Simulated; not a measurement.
# Mo3C2: one candidate structure

Aim: relax Mo3C2 from this start, tetradymite type (R-3m, No. 166), and see where it ends.

Method: DFT PBE, scalar-relativistic, plane waves, PAW.

## (1) Starting point

Symmetry: R-3m, No. 166, trigonal system. Conventional cell: a = 3.095 Å, b = 3.095 Å, c = 21.523 Å, α = 90.00°, β = 90.00°, γ = 120.00°. Mo (site symmetry -3m) is surrounded by 6 C at 2.29 Å. Around Mo (site symmetry 3m) lie 3 C at 2.17 Å. C (site symmetry 3m) has 6 Mo at 2.17 to 2.29 Å as nearest neighbours.

As a file:

```
CELL_PARAMETERS angstrom
1.54766 0.89354 7.17418
-1.54766 0.89354 7.17418
0.00000 -1.78708 7.17418
ATOMIC_POSITIONS crystal
Mo 0.00000 0.00000 0.00000
Mo 0.20950 0.20950 0.20950
Mo 0.79050 0.79050 0.79050
C 0.40000 0.40000 0.40000
C 0.60000 0.60000 0.60000
```

## (2) A first look at the start

File input.yaml:

```yaml
crystal:
  lattice:
    - [1.5476578774, 0.8935406921, 7.1741793201]
    - [-1.5476578774, 0.8935406921, 7.1741793201]
    - [0.0, -1.7870813843, 7.1741793201]
  atoms:
    - { symbol: Mo, position: [0.0, 0.0, 0.0] }
    - { symbol: Mo, position: [0.2095, 0.2095, 0.2095] }
    - { symbol: Mo, position: [0.7905, 0.7905, 0.7905] }
    - { symbol: C, position: [0.4, 0.4, 0.4] }
    - { symbol: C, position: [0.6, 0.6, 0.6] }
basis:
  ecutwfc: 420
kpoints:
  mp_grid: { grid: [6, 6, 6] }
hamiltonian:
  xc: pbe
scf:
  occupations: { method: gaussian, width: 0.1 }
  lower_state_search: "off"
output:
  forces: true
  stress: true
  eigenvalues: true
```

The run is started by

```
dft run input.yaml --threads 1 --pin off --max-ram 2560MiB --backend cpu --events-out ev --progress --plain --runs-dir out
```

Standard output (excerpt; [...] marks lines left out):

```text
[...]
SCF converged after 6 iterations
Free energy (F): -15368.378760 eV
[...]
E sigma→0 (E₀):  -15368.367760 eV
Entropy (-TS):   -0.022000 eV (-4.400 meV/atom)
Fermi energy:    19.733387 eV
[...]
--- Forces (eV/Å), atoms counted from 1 ---
  atom   1  Mo     0.00000000     0.00000000    -0.00000000
  atom   2  Mo     0.00000000    -0.00000000     5.27596736
  atom   3  Mo     0.00000000     0.00000000    -5.27596736
  atom   4  C      0.00000000     0.00000000    -0.89870247
  atom   5  C      0.00000000    -0.00000000     0.89870247
[...]
--- Stress (GPa, compression-positive) ---
       -8.236818       0.000000      -0.000000
        0.000000      -8.236818      -0.000000
       -0.000000      -0.000000       3.389475
  P = ⅓ Tr σ = -4.3614 GPa (-43.614 kbar)
--- Band table (eV; the first three rows and the last of 32) ---
[...]
```

Run time: 3.1 s. Hardware: 1 thread of Arm Neoverse V1, shared host; peak memory 0.33 GiB.

From the probe: pressure -4.4 GPa, largest force 5.28 eV/Å, gap on this mesh none (metal). Stress or forces are large, so a loose relaxation on a coarse mesh comes first.

## (3) A loose first relaxation

Edit input.yaml of step 2 so:

```diff
@@ -24 +24,6 @@
   eigenvalues: true
+relax:
+  adjacent_minimum: "off"
+  f_tol: 0.04
+  max_steps: 70
+  cell: { stress_tol: 0.4 }
```

The run is started by

```
dft run input.yaml --threads 1 --pin off --max-ram 2560MiB --backend cpu --events-out ev --progress --plain --runs-dir out
```

Standard output:

```text
Warning: RAYON_NUM_THREADS=1 ignored (pool sized by the plan → 1); use --threads N
basis.fft_grid_basis auto: the FFT boxes are laid along the combinations [[1, 0, -1], [0, 1, -1], [0, 0, 1]] of the cell's own vectors, 3.095, 3.095 and 7.393 Å long. The dense box has 24×24×50 points. Along the cell's own vectors, as sized, it would have 50×50×50, 4.34 times as many. Of the 12 symmetry operations that the crystal satisfies within crystal.symmetry.tolerance (time reversal apart; of a slab, those that keep its plane) the dense box along the cell's own vectors carries 12, and the one as laid loses 8 of those. basis.fft_grid_basis: typed keeps the cell's own vectors: state it where this run's energies or levels are differenced outside the engine with another run's, or held beside a run that keeps those vectors.
Engine: dft, aarch64-unknown-linux-gnu
Pseudopotentials: kind: paw
Pseudopotential: Mo, paw, valence charge 14, recommended cutoff 420 eV (normal), Mo.paw
Pseudopotential: C, paw, valence charge 4, recommended cutoff 420 eV (normal), C.paw
Functional definition: PBE
  parameter kappa = 0.804
  parameter beta = 0.06672455060314922
  exchange = pbe_x(kappa = kappa, mu = beta*pi^2/3)
  correlation = pbe_c(beta = beta)
Crystal: 5 atoms, lattice volume = 59.527 Å³
Basis set: ecut = 420 eV, 1175 PW (Γ), FFT grids on a1−a3, a2−a3, a3, exchange–correlation on 48×48×100 points (8 copies of the dense FFT grid, shifted against one another)
Bands: 30, of which v1, the nominal top of the filled ones, is band 25 counted from 1 (24 counted from 0)
Symmetry: 12 space group operations
Space group: R-3m (ITA 166), of the structure as read, at distance tolerance 3.9e-5 Å
k-points: 32 of 216
Non-local potential: Mo, projectors of the file, l = 0: 3, l = 1: 2, l = 2: 2, l = 3: 1
Non-local potential: C, projectors of the file, l = 0: 2, l = 1: 2, l = 2: 1
PAW form: soft (Blöchl's): semilocal exchange-correlation on the pseudo side does not see the compensation charge
PAW one-centre angular grid: Mo, 590 points (default); XC on 64 Gauss nodes
PAW one-centre angular grid: C, 110 points (default); XC on 64 Gauss nodes
Initial density: superposition of atomic densities (neutral atoms: chi_scale 0, normalization atom), corrected by the library's trained network
Initial wavefunctions: pseudopotential atomic-orbital guess
Functional: x = pbe(κ = 0.804, μ = 0.2195149727645171), c = pbe(β = 0.06672455060314922)
SCF iter   1: F=—  HF=-15368.399629 eV  |F-HF|=—  |Δ(HF+E_count)|=         —  Δρ=9.21e-3  dr2=2.02e-1  ethr=1.77e-3  ⟨swp⟩=5.0  Hψ=3564  notcnv=0
preconditioner: auto → Kerker (q_TF=auto, 2.650 Å⁻¹)  [metal: Δε(μ)=0.043 eV  Ē_g=6.178 eV  σ=0.100 eV  W_gap=0.24  n_scr=24 (ndim 8)  ℏωp=24.5 eV  f_vac=0.000  D(μ)=3.90/eV (n_scr^D=42)]
SCF iter   2: F=—  HF=-15368.386556 eV  |F-HF|=—  |Δ(HF+E_count)|=   1.31e-2  Δρ=4.77e-3  dr2=7.14e-2  ethr=4.03e-4  ⟨swp⟩=1.0  Hψ=1217  notcnv=0
SCF iter   3: F=—  HF=-15368.379192 eV  |F-HF|=—  |Δ(HF+E_count)|=   7.36e-3  Δρ=1.02e-3  dr2=2.29e-3  ethr=1.43e-4  ⟨swp⟩=2.2  Hψ=1160  notcnv=0
SCF iter   4: F=—  HF=-15368.378763 eV  |F-HF|=—  |Δ(HF+E_count)|=   4.29e-4  Δρ=2.40e-4  dr2=8.02e-5  ethr=4.59e-6  ⟨swp⟩=2.0  Hψ=1289  notcnv=0
SCF iter   5: F=—  HF=-15368.378760 eV  |F-HF|=—  |Δ(HF+E_count)|=   2.94e-6  Δρ=6.69e-5  dr2=2.68e-6  ethr=1.60e-7  ⟨swp⟩=2.1  Hψ=1273  notcnv=0  defer=2
SCF iter   6: F=-15368.378760 eV  HF=-15368.378760 eV  |F-HF|=3.91e-9  |Δ(HF+E_count)|=   1.65e-8  Δρ=1.07e-5  dr2=4.93e-8  ethr=2.00e-10  ⟨swp⟩=4.7  Hψ=4293  notcnv=0
SCF 1 converged in 6 iterations: F = -15368.378760 eV  dr2 = 4.93e-8
relax step   1: F+E_penalty+E_count = -15368.37875994 eV  Δ(F+E_penalty+E_count) = +0.000e0 eV  max|allowed force component| = 5.276e0 eV/Å  Δτ_max = 0.0000 Å  P = -4.361 GPa  Ω = 59.527 Å³  (6 SCF iters, dr2 threshold 1.00e-7 eV, accepted)
Crystal: 5 atoms, lattice volume = 59.028 Å³
Basis set: ecut = 420 eV, 1147 PW (Γ), FFT grids on a1−a3, a2−a3, a3, exchange–correlation on 48×48×100 points (8 copies of the dense FFT grid, shifted against one another)
Initial density: handed on by an earlier stage of this run
Initial wavefunctions: those handed on with the density
iter 1 solved again at ethr=2.28e-3 eV; its pass at ethr=3.10e-3 eV (dr2=1.14e0 eV) is discarded
SCF iter   1: F=—  HF=-15369.786708 eV  |F-HF|=—  |Δ(HF+E_count)|=         —  Δρ=3.29e-2  dr2=1.13e0  ethr=2.28e-3  ⟨swp⟩=1.0  Hψ=5430  notcnv=0
preconditioner: auto → Kerker (q_TF=auto, 2.654 Å⁻¹)  [metal: Δε(μ)=0.007 eV  Ē_g=6.462 eV  σ=0.100 eV  W_gap=0.04  n_scr=24 (ndim 8)  ℏωp=24.6 eV  f_vac=0.000  D(μ)=4.79/eV (n_scr^D=50)]
SCF iter   2: F=—  HF=-15369.688502 eV  |F-HF|=—  |Δ(HF+E_count)|=   9.82e-2  Δρ=1.50e-2  dr2=2.42e-1  ethr=2.26e-3  ⟨swp⟩=2.0  Hψ=1268  notcnv=0
SCF iter   3: F=—  HF=-15369.669287 eV  |F-HF|=—  |Δ(HF+E_count)|=   1.92e-2  Δρ=3.60e-3  dr2=1.76e-2  ethr=4.85e-4  ⟨swp⟩=1.9  Hψ=1148  notcnv=0
SCF iter   4: F=—  HF=-15369.667880 eV  |F-HF|=—  |Δ(HF+E_count)|=   1.41e-3  Δρ=7.91e-4  dr2=7.64e-4  ethr=3.52e-5  ⟨swp⟩=1.6  Hψ=1212  notcnv=0
SCF iter   5: F=—  HF=-15369.667731 eV  |F-HF|=—  |Δ(HF+E_count)|=   1.50e-4  Δρ=2.15e-4  dr2=3.19e-5  ethr=1.53e-6  ⟨swp⟩=2.1  Hψ=1342  notcnv=0
SCF iter   6: F=—  HF=-15369.667750 eV  |F-HF|=—  |Δ(HF+E_count)|=   1.98e-5  Δρ=6.01e-5  dr2=3.22e-6  ethr=6.37e-8  ⟨swp⟩=2.0  Hψ=1349  notcnv=0
SCF iter   7: F=-15369.667750 eV  HF=-15369.667750 eV  |F-HF|=9.93e-9  |Δ(HF+E_count)|=   3.66e-7  Δρ=8.68e-6  dr2=4.33e-8  ethr=1.00e-9  ⟨swp⟩=6.4  Hψ=3888  notcnv=0
SCF 2 converged in 7 iterations: F = -15369.667750 eV  dr2 = 4.33e-8
relax step   2: F+E_penalty+E_count = -15369.66775008 eV  Δ(F+E_penalty+E_count) = -1.289e0 eV  max|allowed force component| = 7.145e-1 eV/Å  Δτ_max = 0.1957 Å  P = -3.748 GPa  Ω = 59.028 Å³  energy of the carried Pulay correction = +6.358e-4 eV  (7 SCF iters, dr2 threshold 5.00e-7 eV, accepted)
Crystal: 5 atoms, lattice volume = 58.048 Å³
Basis set: ecut = 420 eV, 1135 PW (Γ), FFT grids on a1−a3, a2−a3, a3, exchange–correlation on 48×48×100 points (8 copies of the dense FFT grid, shifted against one another)
iter 1 solved again at ethr=1.92e-4 eV; its pass at ethr=3.10e-3 eV (dr2=9.62e-2 eV) is discarded
SCF iter   1: F=—  HF=-15369.709579 eV  |F-HF|=—  |Δ(HF+E_count)|=         —  Δρ=7.98e-3  dr2=9.80e-2  ethr=1.92e-4  ⟨swp⟩=1.0  Hψ=4766  notcnv=0
preconditioner: auto → Kerker (q_TF=auto, 2.661 Å⁻¹)  [metal: Δε(μ)=0.036 eV  Ē_g=6.484 eV  σ=0.100 eV  W_gap=0.20  n_scr=24 (ndim 8)  ℏωp=24.9 eV  f_vac=0.000  D(μ)=4.22/eV (n_scr^D=44)]
SCF iter   2: F=—  HF=-15369.701211 eV  |F-HF|=—  |Δ(HF+E_count)|=   8.37e-3  Δρ=3.21e-3  dr2=2.14e-2  ethr=1.92e-4  ⟨swp⟩=1.6  Hψ=1012  notcnv=0
SCF iter   3: F=—  HF=-15369.699073 eV  |F-HF|=—  |Δ(HF+E_count)|=   2.14e-3  Δρ=8.03e-4  dr2=1.50e-3  ethr=4.28e-5  ⟨swp⟩=1.8  Hψ=1042  notcnv=0
SCF iter   4: F=—  HF=-15369.698908 eV  |F-HF|=—  |Δ(HF+E_count)|=   1.65e-4  Δρ=2.79e-4  dr2=6.54e-5  ethr=3.00e-6  ⟨swp⟩=2.0  Hψ=1251  notcnv=0
SCF iter   5: F=—  HF=-15369.698932 eV  |F-HF|=—  |Δ(HF+E_count)|=   2.34e-5  Δρ=6.38e-5  dr2=2.17e-6  ethr=1.31e-7  ⟨swp⟩=2.0  Hψ=1380  notcnv=0
SCF iter   6: F=-15369.698931 eV  HF=-15369.698931 eV  |F-HF|=1.75e-7  |Δ(HF+E_count)|=   3.06e-7  Δρ=1.86e-5  dr2=2.53e-7  ethr=1.00e-9  ⟨swp⟩=6.1  Hψ=4014  notcnv=0
SCF 3 converged in 6 iterations: F = -15369.698931 eV  dr2 = 2.53e-7
relax step   3: F+E_penalty+E_count = -15369.69893105 eV  Δ(F+E_penalty+E_count) = -3.118e-2 eV  max|allowed force component| = 7.264e-2 eV/Å  Δτ_max = 0.0302 Å  P = +2.542 GPa  Ω = 58.048 Å³  energy of the carried Pulay correction = +1.900e-3 eV  (6 SCF iters, dr2 threshold 5.00e-7 eV, accepted)
Crystal: 5 atoms, lattice volume = 58.754 Å³
iter 1 solved again at ethr=5.73e-5 eV; its pass at ethr=3.10e-3 eV (dr2=2.86e-2 eV) is discarded
SCF iter   1: F=—  HF=-15369.703435 eV  |F-HF|=—  |Δ(HF+E_count)|=         —  Δρ=3.63e-3  dr2=2.74e-2  ethr=5.73e-5  ⟨swp⟩=1.4  Hψ=4435  notcnv=0
preconditioner: auto → Kerker (q_TF=auto, 2.656 Å⁻¹)  [metal: Δε(μ)=0.038 eV  Ē_g=6.380 eV  σ=0.100 eV  W_gap=0.21  n_scr=24 (ndim 8)  ℏωp=24.7 eV  f_vac=0.000  D(μ)=4.45/eV (n_scr^D=44)]
SCF iter   2: F=—  HF=-15369.702181 eV  |F-HF|=—  |Δ(HF+E_count)|=   1.25e-3  Δρ=1.63e-3  dr2=6.89e-3  ethr=5.47e-5  ⟨swp⟩=1.0  Hψ=960  notcnv=0
SCF iter   3: F=—  HF=-15369.701769 eV  |F-HF|=—  |Δ(HF+E_count)|=   4.13e-4  Δρ=3.68e-4  dr2=3.29e-4  ethr=1.38e-5  ⟨swp⟩=1.0  Hψ=961  notcnv=0
SCF iter   4: F=—  HF=-15369.701782 eV  |F-HF|=—  |Δ(HF+E_count)|=   1.36e-5  Δρ=8.18e-5  dr2=6.28e-6  ethr=6.58e-7  ⟨swp⟩=1.2  Hψ=972  notcnv=0
iter 5 did not close the SCF: its close was put off for the readings that it lacked (scf_convergence_deferred on its scf_iter line)
SCF iter   5: F=-15369.701781 eV  HF=-15369.701781 eV  |F-HF|=2.19e-7  |Δ(HF+E_count)|=   1.06e-6  Δρ=2.56e-5  dr2=3.97e-7  ethr=1.26e-8  ⟨swp⟩=2.0  Hψ=1367  notcnv=0
SCF iter   6: F=-15369.701781 eV  HF=-15369.701781 eV  |F-HF|=9.16e-9  |Δ(HF+E_count)|=   7.94e-8  Δρ=5.07e-6  dr2=1.83e-8  ethr=7.93e-10  ⟨swp⟩=2.3  Hψ=3270  notcnv=0
SCF 4 converged in 6 iterations: F = -15369.701781 eV  dr2 = 1.83e-8
relax step   4: F+E_penalty+E_count = -15369.70178106 eV  Δ(F+E_penalty+E_count) = -2.850e-3 eV  max|allowed force component| = 4.725e-2 eV/Å  Δτ_max = 0.0109 Å  P = -0.762 GPa  Ω = 58.754 Å³  energy of the carried Pulay correction = +9.877e-4 eV  (6 SCF iters, dr2 threshold 5.00e-7 eV, accepted)
Crystal: 5 atoms, lattice volume = 58.596 Å³
iter 1 solved again at ethr=2.16e-6 eV; its pass at ethr=3.10e-3 eV (dr2=1.08e-3 eV) is discarded
SCF iter   1: F=—  HF=-15369.703398 eV  |F-HF|=—  |Δ(HF+E_count)|=         —  Δρ=8.78e-4  dr2=9.90e-4  ethr=2.16e-6  ⟨swp⟩=2.1  Hψ=4791  notcnv=0
preconditioner: auto → Kerker (q_TF=auto, 2.657 Å⁻¹)  [metal: Δε(μ)=0.018 eV  Ē_g=6.407 eV  σ=0.100 eV  W_gap=0.10  n_scr=24 (ndim 8)  ℏωp=24.7 eV  f_vac=0.000  D(μ)=4.16/eV (n_scr^D=44)]
SCF iter   2: F=—  HF=-15369.703302 eV  |F-HF|=—  |Δ(HF+E_count)|=   9.54e-5  Δρ=4.23e-4  dr2=2.37e-4  ethr=1.98e-6  ⟨swp⟩=1.6  Hψ=983  notcnv=0
SCF iter   3: F=—  HF=-15369.703308 eV  |F-HF|=—  |Δ(HF+E_count)|=   5.45e-6  Δρ=1.39e-4  dr2=1.97e-5  ethr=4.73e-7  ⟨swp⟩=1.5  Hψ=995  notcnv=0
SCF iter   4: F=—  HF=-15369.703303 eV  |F-HF|=—  |Δ(HF+E_count)|=   4.57e-6  Δρ=3.35e-5  dr2=7.36e-7  ethr=3.94e-8  ⟨swp⟩=2.0  Hψ=1320  notcnv=0
iter 5 did not close the SCF: its close was put off for the readings that it lacked (scf_convergence_deferred on its scf_iter line)
SCF iter   5: F=-15369.703303 eV  HF=-15369.703303 eV  |F-HF|=5.96e-8  |Δ(HF+E_count)|=   1.76e-7  Δρ=1.23e-5  dr2=8.98e-8  ethr=1.47e-9  ⟨swp⟩=2.0  Hψ=1403  notcnv=0
SCF iter   6: F=-15369.703303 eV  HF=-15369.703303 eV  |F-HF|=1.49e-9  |Δ(HF+E_count)|=   1.32e-8  Δρ=1.96e-6  dr2=2.96e-9  ethr=1.80e-10  ⟨swp⟩=2.0  Hψ=3094  notcnv=0
SCF 5 converged in 6 iterations: F = -15369.703303 eV  dr2 = 2.96e-9
relax step   5: F+E_penalty+E_count = -15369.70330314 eV  Δ(F+E_penalty+E_count) = -1.522e-3 eV  max|allowed force component| = 9.921e-3 eV/Å  Δτ_max = 0.0047 Å  P = +0.035 GPa  Ω = 58.596 Å³  energy of the carried Pulay correction = +1.190e-3 eV  (6 SCF iters, dr2 threshold 5.00e-7 eV, accepted)
Initial wavefunctions: pseudopotential atomic-orbital guess (no wavefunctions were taken with the density)
iter 1 solved again at ethr=9.45e-8 eV; its pass at ethr=3.10e-3 eV (dr2=4.73e-5 eV) is discarded
SCF iter   1: F=—  HF=-15369.702240 eV  |F-HF|=—  |Δ(HF+E_count)|=         —  Δρ=8.83e-5  dr2=6.31e-7  ethr=9.45e-8  ⟨swp⟩=3.7  Hψ=6110  notcnv=0
preconditioner: auto → Kerker (q_TF=auto, 2.657 Å⁻¹)  [metal: Δε(μ)=0.024 eV  Ē_g=6.404 eV  σ=0.100 eV  W_gap=0.13  n_scr=24 (ndim 8)  ℏωp=24.7 eV  f_vac=0.000  D(μ)=4.21/eV (n_scr^D=44)]
SCF iter   2: F=—  HF=-15369.702284 eV  |F-HF|=—  |Δ(HF+E_count)|=   4.39e-5  Δρ=4.70e-5  dr2=1.60e-7  ethr=1.26e-9  ⟨swp⟩=2.4  Hψ=1612  notcnv=0
iter 3 did not close the SCF: its close was put off for the readings that it lacked (scf_convergence_deferred on its scf_iter line)
SCF iter   3: F=-15369.702285 eV  HF=-15369.702285 eV  |F-HF|=1.30e-9  |Δ(HF+E_count)|=   4.50e-7  Δρ=3.56e-6  dr2=2.22e-9  ethr=3.20e-10  ⟨swp⟩=2.1  Hψ=1435  notcnv=0
iter 4 did not close the SCF: its close was put off for the readings that it lacked (scf_convergence_deferred on its scf_iter line)
SCF iter   4: F=-15369.702285 eV  HF=-15369.702285 eV  |F-HF|=4.91e-11  |Δ(HF+E_count)|=   2.29e-9  Δρ=3.82e-7  dr2=8.95e-11  ethr=4.44e-12  ⟨swp⟩=2.0  Hψ=1395  notcnv=0
iter 5 did not close the SCF: its close was put off for the readings that it lacked (scf_convergence_deferred on its scf_iter line)
SCF iter   5: F=-15369.702285 eV  HF=-15369.702285 eV  |F-HF|=3.64e-12  |Δ(HF+E_count)|=  9.09e-12  Δρ=1.17e-7  dr2=1.12e-11  ethr=1.00e-12  ⟨swp⟩=1.0  Hψ=960  notcnv=0
iter 6 did not close the SCF: its close was put off for the readings that it lacked (scf_convergence_deferred on its scf_iter line)
SCF iter   6: F=-15369.702285 eV  HF=-15369.702285 eV  |F-HF|=3.64e-12  |Δ(HF+E_count)|=  3.64e-12  Δρ=5.01e-8  dr2=1.74e-12  ethr=1.00e-12  ⟨swp⟩=1.0  Hψ=960  notcnv=0
SCF iter   7: F=-15369.702285 eV  HF=-15369.702285 eV  |F-HF|=1.82e-12  |Δ(HF+E_count)|=  5.46e-12  Δρ=1.47e-8  dr2=1.90e-13  ethr=1.00e-12  ⟨swp⟩=1.3  Hψ=2061  notcnv=0
SCF 6 converged in 7 iterations: F = -15369.702285 eV  dr2 = 1.90e-13
relax step   6: F+E_penalty+E_count = -15369.70228479 eV  Δ(F+E_penalty+E_count) = +1.018e-3 eV  max|allowed force component| = 9.981e-3 eV/Å  Δτ_max = 0.0000 Å  P = +0.027 GPa  Ω = 58.596 Å³  stress off target by 3.50e-2 GPa  SCF on the basis re-selected at this cell (its energy is not comparable with the rows above)  (7 SCF iters)
basis re-selected at this cell: Δ(F+E_penalty+E_count) = +1.018e-3 eV, ΔP = -0.009 GPa vs the last step (what re-selecting the basis moved, of the pressure what is left beyond the Pulay correction that the steps carried, after the strain that the cell walked since its last selection, with what the two solves' SCF thresholds leave and, on support functions, any second-order correction that the steps lacked; it is no measure of the basis error at this ecutwfc). This SCF's stress stands 3.50e-2 GPa from its target on what of the cell is left free (relax.cell.stress_tol is 4.00e-1 GPa) and its largest allowed force component is 9.98e-3 eV/Å (relax.f_tol is 4.00e-2 eV/Å): within both
SCF converged after 7 iterations
Free energy (F): -15369.702285 eV
Harris-Foulkes:  -15369.702285 eV  (|F-HF|=1.82e-12)
Internal energy: -15369.681224 eV  (E = F + TS)
E sigma→0 (E₀):  -15369.691754 eV
Entropy (-TS):   -0.021061 eV (-4.212 meV/atom)
Fermi energy:    19.960918 eV
--- Per-component energies (eV) ---
  E_band       = -153.057815
  E_kinetic    = 1501.796305
  E_local      = -2607.395136  (includes V_loc(G=0)·N_el)
  E_nonlocal   = 479.647264
  E_hartree    = 861.940161
  E_xc         = -648.083092
  E_vxc        = -808.316270  (∫ρ·V_xc dr)
  E_paw        = -9800.532273  (= ΣΔE_a)
  E_vpaw       = -442.670435  (= ΣTr[D̂ρ^β])
  E_aug_tail   = 0.000131  (compensation charges beyond the density's cutoff)
  E_ewald      = -5157.054583
  E_smearing   = -0.021061  (= −TS)
  E_closure    = 0.000000  (closes the sum)
  Σ components = -15369.702285   (vs F -15369.702285, Δ=0.00e0)
--- Forces (eV/Å), atoms counted from 1 ---
  atom   1  Mo     0.00000000     0.00000000    -0.00000000
  atom   2  Mo     0.00000000     0.00000000    -0.00494202
  atom   3  Mo     0.00000000    -0.00000000     0.00494202
  atom   4  C      0.00000000     0.00000000    -0.00998056
  atom   5  C      0.00000000    -0.00000000     0.00998056
  max |Σ_I F_I| component: 5.20e-18 eV/Å
--- Stress (GPa, compression-positive) ---
        0.035007       0.000000      -0.000000
        0.000000       0.035007       0.000000
       -0.000000       0.000000       0.009877
  P = ⅓ Tr σ = 0.0266 GPa (0.266 kbar)
--- Band table (eV; the first three rows and the last of 32) ---
  k-point 0: bands = ["-42.3621", "-41.4984", "-41.4293", "-16.6326", "-16.1910", "-16.1910", "-15.8093", "-15.3569", "-15.3569", "-15.3057", "-15.2860", "-15.2860", "6.1403", "8.0539", "11.9538", "14.3150", "14.3150", "14.6798", "16.1494", "16.1494", "17.2449", "17.9498", "17.9498", "18.1511", "18.8835", "18.8835", "19.5238", "19.5238", "20.9215", "20.9747"]
  k-point 1: bands = ["-42.3457", "-41.4788", "-41.4176", "-16.6025", "-16.3466", "-16.2248", "-15.7538", "-15.5070", "-15.4259", "-15.3956", "-15.3104", "-15.2995", "6.6523", "8.0037", "12.6489", "13.9021", "14.6203", "14.7355", "15.1467", "15.8152", "16.5773", "17.2354", "18.0691", "18.4582", "18.8097", "18.9750", "20.4006", "20.4198", "20.8982", "21.0618"]
  k-point 2: bands = ["-42.3128", "-41.4371", "-41.3966", "-16.6330", "-16.5428", "-16.2918", "-15.7769", "-15.7555", "-15.5701", "-15.4703", "-15.3610", "-15.3396", "7.4863", "8.0468", "12.7995", "13.6921", "14.4495", "14.5478", "14.7758", "15.6093", "15.9220", "17.1708", "18.2261", "19.4022", "19.8532", "20.0968", "20.3042", "20.7278", "21.5008", "21.7252"]
  k-point 31: bands = ["-42.3620", "-41.5003", "-41.4274", "-16.6609", "-16.1911", "-16.1911", "-15.7035", "-15.3842", "-15.3556", "-15.3556", "-15.2872", "-15.2872", "6.2915", "7.7870", "12.1415", "14.4154", "14.4154", "14.7029", "15.8874", "15.8874", "17.1655", "17.6795", "17.6795", "17.9607", "19.5267", "19.5267", "20.0040", "20.0040", "20.7254", "20.7254"]
--- Relaxed structure (5 steps of the walk, 5 accepted, 1 SCFs on fresh bases) ---
  F+E_penalty+E_count = -15369.70228479 eV   max|allowed force component| = 9.981e-3 eV/Å   (the final SCF, on the basis selected at the relaxed cell)
  cell:  # Å, volume = 58.5962 Å³
    - [1.5268051205514512, 0.881501347333622, 7.256239505388434]
    - [-1.5268051205514512, 0.881501347333622, 7.256239505388434]
    - [-3.2407145553920584e-34, -1.7630026947178163, 7.256239505382291]
  atoms:
    - { symbol: Mo, position: [9.672038562839428e-20, 9.672038562839462e-20, 9.672038562145058e-20] }
    - { symbol: Mo, position: [0.22042345772312175, 0.22042345772312175, 0.22042345772312175] }
    - { symbol: Mo, position: [0.7795765422768783, 0.7795765422768783, 0.7795765422768782] }
    - { symbol: C, position: [0.3935265420878495, 0.3935265420878495, 0.3935265420878495] }
    - { symbol: C, position: [0.6064734579121506, 0.6064734579121506, 0.6064734579121505] }
```

It took 22 s on 1 thread of Arm Neoverse V1, shared host; peak memory 0.35 GiB.

Step by step:

| step | energy from step 1 (eV/cell) | largest force component (eV/Å) | pressure (GPa) | volume (Å³) |
| --- | --- | --- | --- | --- |
| 1 | 0.0000 | 5.2760 | -4.36 | 59.53 |
| 2 | -1.2890 | 0.7145 | -3.75 | 59.03 |
| 3 | -1.3202 | 0.0726 | 2.54 | 58.05 |
| 4 | -1.3230 | 0.0473 | -0.76 | 58.75 |
| 5 | -1.3245 | 0.0099 | 0.04 | 58.60 |
| 6 | -1.3235 | 0.0100 | 0.03 | 58.60 |

Step 1 is the start. Step 6 repeats the geometry before it on a plane-wave basis chosen anew for that cell, so its energy need not be comparable with the rows above.

Lengths and angles in the start's conventional setting:

|  | before | after | change |
| --- | --- | --- | --- |
| a (Å) | 3.095 | 3.054 | -1.3 % |
| b (Å) | 3.095 | 3.054 | -1.3 % |
| c (Å) | 21.523 | 21.769 | +1.1 % |
| volume (Å³/atom) | 11.91 | 11.72 | -1.6 % |
| shortest distance (Å) | 2.170 | 2.104 | -3.0 % |
| space group (0.01 Å) | R-3m | R-3m | same |

The run keeps the 12 symmetry operations of the start, so it could not have lowered the symmetry.

(Continued in part 2 of 3.)
